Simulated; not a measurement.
# Filling a hard-walled sphere of radius 5.3 bohr*, with a point charge of +2 at the centre, 30 to 36 electrons, part 2 of 2

a radial solver, non-relativistic spin-polarised Kohn-Sham, r2SCAN, spherically averaged shells. The steps go on from the part before.

## 7. Electron number 35

Trying: add 1g up. The run's settings:

```ini
kind = hard wall
xc = R2SCAN
radius = 5.3  # bohr
z = 2  # e
electrons = 35
background = 0  # e
configuration = 1s2 1p6 1d10 2s2 1f14 1g(up 1, down 0)
```

Results of the run (chosen fields of its result record, rounded):

```text
{
  "status": "converged",
  "energy_total [hartree]": 139.029167,
  "energy_kinetic [hartree]": 30.97594,
  "energy_external [hartree]": -23.59625,
  "energy_hartree [hartree]": 145.0331,
  "energy_xc [hartree]": -13.38361,
  "energy_background [hartree]": 0.0,
  "orbitals [level, occupation, hartree, mean radius in bohr]": [
    ["1s up", 1, 7.68359, 3.2701],
    ["1p up", 3, 7.78391, 3.95191],
    ["1d up", 5, 7.92938, 4.01857],
    ["2s up", 1, 7.83133, 1.61032],
    ["1f up", 7, 8.13664, 4.08002],
    ["1g up", 1, 8.40188, 4.13666],
    ["1s down", 1, 7.68906, 3.20518],
    ["1p down", 3, 7.79183, 3.94701],
    ["1d down", 5, 7.93801, 4.01512],
    ["2s down", 1, 7.83358, 1.6693],
    ["1f down", 7, 8.14606, 4.07766]
  ],
  "r2_mean [bohr^2]": 15.70949,
  "mag [bohr magneton]": 1,
  "err": 8.8e-07
}
```

Trying: add 2p up. Changed: configuration = 1s2 1p6 1d10 2s2 1f14 2p(up 1, down 0).

Result:

```text
{
  "status": "converged",
  "energy_total [hartree]": 139.419633,
  "energy_kinetic [hartree]": 30.82037,
  "energy_external [hartree]": -23.80374,
  "energy_hartree [hartree]": 145.6372,
  "energy_xc [hartree]": -13.23419,
  "energy_background [hartree]": 0.0,
  "orbitals [level, occupation, hartree, mean radius in bohr]": [
    ["1s up", 1, 7.71097, 3.65396],
    ["1p up", 3, 7.79974, 3.96365],
    ["1d up", 5, 7.94428, 4.02853],
    ["2s up", 1, 7.93459, 1.29256],
    ["1f up", 7, 8.15043, 4.08813],
    ["2p up", 1, 8.81204, 2.60792],
    ["1s down", 1, 7.71843, 3.72971],
    ["1p down", 3, 7.80336, 3.97084],
    ["1d down", 5, 7.94724, 4.03052],
    ["2s down", 1, 7.94973, 1.18422],
    ["1f down", 7, 8.15332, 4.08834]
  ],
  "r2_mean [bohr^2]": 15.53071,
  "mag [bohr magneton]": 1,
  "err": 5.5e-07
}
```

| candidate | configuration | above the lowest (hartree*) |
| --- | --- | --- |
| add 1g up | 1s2 1p6 1d10 2s2 1f14 1g(up 1, down 0) | lowest |
| add 2p up | 1s2 1p6 1d10 2s2 1f14 2p(up 1, down 0) | 0.390 |

The series goes on from 1s2 1p6 1d10 2s2 1f14 1g(up 1, down 0).

## 8. N = 36

Trying: add 1g up. The run's settings:

```ini
kind = hard wall
xc = R2SCAN
radius = 5.3  # bohr
z = 2  # e
electrons = 36
background = 0  # e
configuration = 1s2 1p6 1d10 2s2 1f14 1g(up 2, down 0)
```

Results of the run (chosen fields of its result record, rounded):

```text
{
  "status": "converged",
  "energy_total [hartree]": 147.537043,
  "energy_kinetic [hartree]": 32.49455,
  "energy_external [hartree]": -24.04951,
  "energy_hartree [hartree]": 152.9745,
  "energy_xc [hartree]": -13.88247,
  "energy_background [hartree]": 0.0,
  "orbitals [level, occupation, hartree, mean radius in bohr]": [
    ["1s up", 1, 7.90283, 3.36338],
    ["1p up", 3, 7.99963, 3.96334],
    ["1d up", 5, 8.14394, 4.02771],
    ["2s up", 1, 8.05526, 1.52881],
    ["1f up", 7, 8.34991, 4.08748],
    ["1g up", 2, 8.61381, 4.14282],
    ["1s down", 1, 7.91388, 3.24545],
    ["1p down", 3, 8.01507, 3.95419],
    ["1d down", 5, 8.16074, 4.02121],
    ["2s down", 1, 8.05928, 1.63562],
    ["1f down", 7, 8.36823, 4.08299]
  ],
  "r2_mean [bohr^2]": 15.80966,
  "mag [bohr magneton]": 2,
  "err": 2.4e-07
}
```

Trying: add 1g down. Changed: configuration = 1s2 1p6 1d10 2s2 1f14 1g(up 1, down 1).

Result:

```text
{
  "status": "converged",
  "energy_total [hartree]": 147.547806,
  "energy_kinetic [hartree]": 32.49538,
  "energy_external [hartree]": -24.04921,
  "energy_hartree [hartree]": 152.974,
  "energy_xc [hartree]": -13.8724,
  "energy_background [hartree]": 0.0,
  "orbitals [level, occupation, hartree, mean radius in bohr]": [
    ["1s up", 1, 7.90831, 3.30705],
    ["1p up", 3, 8.00719, 3.95895],
    ["1d up", 5, 8.15215, 4.02458],
    ["2s up", 1, 8.05705, 1.57978],
    ["1f up", 7, 8.35884, 4.08531],
    ["1g up", 1, 8.62347, 4.14139],
    ["1s down", 1, 7.90831, 3.30705],
    ["1p down", 3, 8.00719, 3.95895],
    ["1d down", 5, 8.15215, 4.02458],
    ["2s down", 1, 8.05705, 1.57978],
    ["1f down", 7, 8.35884, 4.08531],
    ["1g down", 1, 8.62347, 4.14139]
  ],
  "r2_mean [bohr^2]": 15.80979,
  "mag [bohr magneton]": 0,
  "err": 1.4e-07
}
```

Trying: add 1h up. Changed: configuration = 1s2 1p6 1d10 2s2 1f14 1g(up 1, down 0) 1h(up 1, down 0).

Result:

```text
{
  "status": "converged",
  "energy_total [hartree]": 147.854668,
  "energy_kinetic [hartree]": 32.83088,
  "energy_external [hartree]": -24.04434,
  "energy_hartree [hartree]": 152.9348,
  "energy_xc [hartree]": -13.86669,
  "energy_background [hartree]": 0.0,
  "orbitals [level, occupation, hartree, mean radius in bohr]": [
    ["1s up", 1, 7.90127, 3.35637],
    ["1p up", 3, 7.99825, 3.96392],
    ["1d up", 5, 8.14252, 4.02818],
    ["2s up", 1, 8.05279, 1.53659],
    ["1f up", 7, 8.34848, 4.0878],
    ["1g up", 1, 8.61239, 4.14301],
    ["1h up", 1, 8.93128, 4.19351],
    ["1s down", 1, 7.91232, 3.23137],
    ["1p down", 3, 8.01404, 3.95266],
    ["1d down", 5, 8.15985, 4.02006],
    ["2s down", 1, 8.05715, 1.64798],
    ["1f down", 7, 8.36748, 4.08214]
  ],
  "r2_mean [bohr^2]": 15.81846,
  "mag [bohr magneton]": 2,
  "err": 2.1e-07
}
```

Trying: move 1g up to 1g down: the same state as a run above.

| candidate | configuration | above the lowest (hartree*) |
| --- | --- | --- |
| add 1g up | 1s2 1p6 1d10 2s2 1f14 1g(up 2, down 0) | lowest |
| add 1g down | 1s2 1p6 1d10 2s2 1f14 1g(up 1, down 1) | 0.0108 |
| add 1h up | 1s2 1p6 1d10 2s2 1f14 1g(up 1, down 0) 1h(up 1, down 0) | 0.318 |
| move 1g up to 1g down | 1s2 1p6 1d10 2s2 1f14 1g(up 1, down 1) | 0.0108 |

The series goes on from 1s2 1p6 1d10 2s2 1f14 1g(up 2, down 0).

From the same record, its empty bound levels (hartree) and its density (bohr, e/bohr³):

```text
empty: [["2p up", 9.0086], ["2d up", 9.4059], ["3s up", 9.0516], ["1h up", 8.9326], ["2p down", 9.016], ["1g down", 8.6337], ["2d down", 9.4155], ["3s down", 9.0596], ["1h down", 8.954]]
r: [0.159, 0.4224, 0.6858, 0.9491, 1.213, 1.476, 1.739, 2.003, 2.266, 2.529, 2.793, 3.056, 3.319, 3.583, 3.846, 4.11, 4.373, 4.636, 4.9, 5.163]
n: [1.969, 0.7244, 0.2832, 0.1169, 0.05072, 0.02386, 0.01345, 0.01093, 0.0131, 0.01924, 0.0297, 0.0447, 0.06386, 0.08521, 0.1033, 0.1106, 0.09967, 0.06909, 0.03027, 0.003768]
```

## 9. Collected

| N | configuration | unpaired | chemical potential (hartree*) | addition energy (hartree*) | rms radius (bohr*) |
| --- | --- | --- | --- | --- | --- |
| 30 | 1s2 1p6 1d10 2s2 1f(up 7, down 3) | 4 | 6.963 | 0.213 | 3.90 |
| 31 | 1s2 1p6 1d10 2s2 1f(up 7, down 4) | 3 | 7.176 | 0.213 | 3.91 |
| 32 | 1s2 1p6 1d10 2s2 1f(up 7, down 5) | 2 | 7.389 | 0.214 | 3.92 |
| 33 | 1s2 1p6 1d10 2s2 1f(up 7, down 6) | 1 | 7.603 | 0.214 | 3.94 |
| 34 | 1s2 1p6 1d10 2s2 1f14 | 0 | 7.817 | 0.480 | 3.95 |
| 35 | 1s2 1p6 1d10 2s2 1f14 1g(up 1, down 0) | 1 | 8.297 | 0.211 | 3.96 |
| 36 | 1s2 1p6 1d10 2s2 1f14 1g(up 2, down 0) | 2 | 8.508 | - | 3.98 |

Chemical potential E(N) - E(N-1); addition energy E(N+1) + E(N-1) - 2E(N).

Density of N = 36:

r (bohr*), 4πr² × density and a bar:
```
     0.16       0.63 #
     0.55       1.73 ##
     0.95       1.32 ##
     1.34       0.78 #
     1.74       0.51 #
     2.13       0.66 #
     2.53       1.55 ##
     2.92       3.93 #####
     3.32       8.84 ###########
     3.71      16.48 #####################
     4.11      23.49 ##############################
     4.50      22.02 ############################
     4.90       9.13 ############
     5.29       0.01
```

## 10. Summary of results

The summary covers parts 1 to 2.

```
               quantity                                       value
     closed shells at N                                          34
largest addition energy  0.480 hartree* at N = 34 (of N = 30 to 35)
most unpaired electrons                                 4 at N = 30
configuration at N = 36      1s2 1p6 1d10 2s2 1f14 1g(up 2, down 0)
```

In words: All occupied shells are full at N = 34, and the second difference peaks there. Among the lowest states kept at each count, up to 4 electrons are unpaired (N = 30), since exchange favours parallel spins. Spherical averaging forbids deformation, and the greedy search can miss a lower configuration.
